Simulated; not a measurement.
**GeH3Te: atomisation energy, by script**

A script is to give an atomisation energy; the system is GeH3Te.

Computed with an electronic-structure code through its Python package. Level of theory: PBE0/def2-SVP.

## Step 1: Starting point

Bond lengths: Ge1–Te2 2.527 Å, Ge1–H3 1.616 Å, Ge1–H4 1.500 Å, Ge1–H5 1.528 Å. Angles: Te2–Ge1–H3 109.9°, Te2–Ge1–H4 110.1°, Te2–Ge1–H5 113.0°, H3–Ge1–H4 105.5°, H3–Ge1–H5 108.8°, H4–Ge1–H5 109.3°.

No structure file is read: the coordinates are typed or built in the script.

## Step 2: The script

Input file tae.py:

```python
"""Atomisation energy of GeH3Te at the given geometry."""

from collections import Counter

import dft


def energy(molecule, charge=0, unpaired=0):
    calc = molecule.calculation().basis(gaussian="def2-SVP").functional("pbe0")
    if charge:
        calc = calc.charge(charge)
    if unpaired:
        calc = calc.spin("collinear", total=unpaired)
    report = calc.run(threads=1).report
    if report["published_state_doubts"]:
        print("  doubts:", report["published_state_doubts"])
    return report["free_energy_ev"]

geometry_ang = [
    ("Ge", (-0.0433, -0.0371, -0.1753)),
    ("Te", (0.9691, -0.1726, 2.1362)),
    ("H", (-0.4002, 1.4988, -0.5306)),
    ("H", (-1.3519, -0.7704, -0.2095)),
    ("H", (0.8762, -0.5924, -1.2622)),
]
geh3te = dft.Crystal.molecule()
for symbol, xyz in geometry_ang:
    geh3te = geh3te.atom(symbol, xyz)

# Hund ground states
unpaired = {"Ge": 2, "Te": 2, "H": 1}
counts = Counter(site.symbol for site in geh3te.cartesian_sites)
atom_energy = {s: energy(dft.Crystal.molecule().atom(s, (0, 0, 0)), 0, unpaired[s]) for s in counts}
whole = energy(geh3te, 0, 1)
for s, e in atom_energy.items():
    print(f"{s:2s} x{counts[s]}  {e:14.5f} eV")
print(f"GeH3Te: {whole:.5f} eV")
split = sum(counts[s] * e for s, e in atom_energy.items()) - whole
print(f"atomisation energy (no zero-point term): {split:.3f} eV, {split / sum(counts.values()):.3f} eV an atom")
```

## Step 3: The input behind the calls

The package turns the script's settings into the engine's input (first run):

```yaml
crystal:
  periodic: [false, false, false]
  atoms:
    - { symbol: Ge, position_ang: [0.0, 0.0, 0.0] }
basis:
  gaussian:
    orbitals: def2-SVP
hamiltonian:
  xc: pbe0
magnetization:
  spin_polarized: true
  initial_magnetization: 2.0
```

## Step 4: The run

Started as:

```console
python tae.py
```

Log:

```text
Ge x1    -56501.58830 eV
Te x1     -7292.27012 eV
H  x3       -13.61361 eV
GeH3Te: -63845.96396 eV
atomisation energy (no zero-point term): 11.265 eV, 2.253 eV an atom
```

Run time: 9.5 s. Hardware: 1 thread of Intel Xeon 6975P-C (Granite Rapids), shared host; peak memory 0.3 GiB.

## Step 5: What changed from run to run

The engine's inputs for the other runs:

Run 2, against run 1:

```diff
@@ -4 +4 @@
-    - { symbol: Ge, position_ang: [0.0, 0.0, 0.0] }
+    - { symbol: Te, position_ang: [0.0, 0.0, 0.0] }
```

Run 3, against run 1:

```diff
@@ -4 +4 @@
-    - { symbol: Ge, position_ang: [0.0, 0.0, 0.0] }
+    - { symbol: H, position_ang: [0.0, 0.0, 0.0] }
@@ -12 +12 @@
-  initial_magnetization: 2.0
+  initial_magnetization: 1.0
```

Run 4, against run 1:

```diff
@@ -4 +4,5 @@
-    - { symbol: Ge, position_ang: [0.0, 0.0, 0.0] }
+    - { symbol: Ge, position_ang: [-0.0433, -0.0371, -0.1753] }
+    - { symbol: Te, position_ang: [0.9691, -0.1726, 2.1362] }
+    - { symbol: H, position_ang: [-0.4002, 1.4988, -0.5306] }
+    - { symbol: H, position_ang: [-1.3519, -0.7704, -0.2095] }
+    - { symbol: H, position_ang: [0.8762, -0.5924, -1.2622] }
@@ -12 +16 @@
-  initial_magnetization: 2.0
+  initial_magnetization: 1.0
```

Lines on the test bed's own set-up are left out of the output.

## Step 6: Run by run

One row for each of the 4 runs:

```csv
run,system,unpaired or total moment,energy (eV),<S²>,SCF cycles,CPU time (s)
1,Ge,2,-56501.5883,2.00,12,0.34
2,Te,2,-7292.2701,2.00,13,0.35
3,H,1,-13.6136,0.75,6,0.04
4,GeH3Te,1,-63845.9640,0.75,40,8.3
```

Totals carry meaning only in balanced differences at one level of theory.

## Step 7: Summary of results

```
                         quantity      value
atomisation energy, no zero point  11.265 eV
                    runs compared          4
```

What this shows: Zero-point motion and spin-orbit terms of the atoms are left out, and both would lower it. 11.265 eV from the electronic energies, without the zero-point term. Notes:
- The geometry is a force-field or estimated start, not a minimum of this method, and the basis set is short of its limit. All parts are taken at fixed geometry, without zero-point energy.
- def2 sets replace the cores of elements past krypton by effective core potentials.
- The species is open-shell (spin multiplicity 2).
- The spin-orbit lowering of heavy atoms is left out.
